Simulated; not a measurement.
Task: a single point in a Gaussian basis of C2H11PSi2, SMILES C[SiH](P)C[SiH3], with the program, Python API. Give the script and its output. Settings: PBE0-DH, def2-SVP basis, multiplicity 1.

```xyz
16

C    -1.6682    1.5425   -0.9215
Si   -0.4504    0.7156    0.2253
P    -1.5721   -0.4181    1.7556
C     0.6443   -0.4224   -0.7782
Si    2.0806   -1.0290    0.2511
H    -2.2908    0.7700   -1.4179
H    -1.1169    2.1232   -1.6892
H    -2.3199    2.2248   -0.3384
H     0.3678    1.7497    0.8759
H    -1.7763   -1.5669    0.8904
H    -0.3840   -0.9577    2.3899
H     0.0515   -1.2877   -1.1389
H     1.0410    0.1373   -1.6498
H     1.5994   -1.9143    1.3206
H     3.0023   -1.7859   -0.6085
H     2.7918    0.1189    0.8334
```

The script, `energy_c2h11psi2.py`:
```python
from pathlib import Path

import dft as az

geometry = (
    az.Crystal.molecule()
    .atom("C", (-1.6682, 1.5425, -0.9215))
    .atom("Si", (-0.4504, 0.7156, 0.2253))
    .atom("P", (-1.5721, -0.4181, 1.7556))
    .atom("C", (0.6443, -0.4224, -0.7782))
    .atom("Si", (2.0806, -1.029, 0.2511))
    .atom("H", (-2.2908, 0.77, -1.4179))
    .atom("H", (-1.1169, 2.1232, -1.6892))
    .atom("H", (-2.3199, 2.2248, -0.3384))
    .atom("H", (0.3678, 1.7497, 0.8759))
    .atom("H", (-1.7763, -1.5669, 0.8904))
    .atom("H", (-0.384, -0.9577, 2.3899))
    .atom("H", (0.0515, -1.2877, -1.1389))
    .atom("H", (1.041, 0.1373, -1.6498))
    .atom("H", (1.5994, -1.9143, 1.3206))
    .atom("H", (3.0023, -1.7859, -0.6085))
    .atom("H", (2.7918, 0.1189, 0.8334))
)

calc = geometry.calculation().basis(gaussian="def2-SVP").functional(az.LibraryFunctional("PBE0-DH")).orbitals()
out = calc.run(threads=1, runs_dir="c2h11psi2_runs")
report = out.report

for key in ("converged", "free_energy_ev", "reference_energy_ev", "n_frozen", "n_occupied", "n_virtual"):
    print(f"{key:22s} {report[key]}")

field = report["mean_field"]
print("<S^2> =", round(abs(field["state"]["spin_squared"]), 4), " relativity:", field["relativity"])
print("passes:", field["passes"])
if "symmetry" in field:
    print("occupied orbitals by irrep:", field["symmetry"]["occupied"])

lines = Path(report["orbitals_path"]).read_text().splitlines()
field_of = lambda key: [line.split("=")[1].strip() for line in lines if line.startswith(key)]
orbitals = [(27.211386 * float(e), s, float(n)) for e, s, n in zip(field_of("Ene="), field_of("Spin="), field_of("Occup="))]
homo = max(e for e, _, n in orbitals if n > 0.5)
lumo = min(e for e, _, n in orbitals if n < 0.5)
print(f"HOMO {homo:.3f} eV, LUMO {lumo:.3f} eV, gap {lumo - homo:.3f} eV")
```

```console
$ python energy_c2h11psi2.py
converged              True
free_energy_ev         -27273.615158702283
reference_energy_ev    -27270.970563594277
n_frozen               17
n_occupied             [16, 16]
n_virtual              [104, 104]
<S^2> = 0.0  relativity: none
passes: {'evaluations': 16, 'products': 22}
occupied orbitals by irrep: [{'A': 33}, {'A': 33}]
HOMO -8.301 eV, LUMO 1.574 eV, gap 9.875 eV
```

Notes:
- Total energies depend on the basis set; only differences at equal settings carry meaning.
- The geometry is a force-field or estimated start, not a minimum of this method, and the basis set is short of its limit.
- Levels such as HOMO and LUMO are orbital energies: with these approximate functionals they aren't the ionisation energy and electron affinity, and their gap isn't the fundamental gap.
- For a double hybrid the total adds scaled second-order correlation to the self-consistent reference.
- It ran for 13 s on 1 thread of Intel(R) Xeon(R) Platinum 8488C (Sapphire Rapids) (shared host), peak memory 0.37 GiB.

(Lines on the test bed's own set-up are left out of the output.)
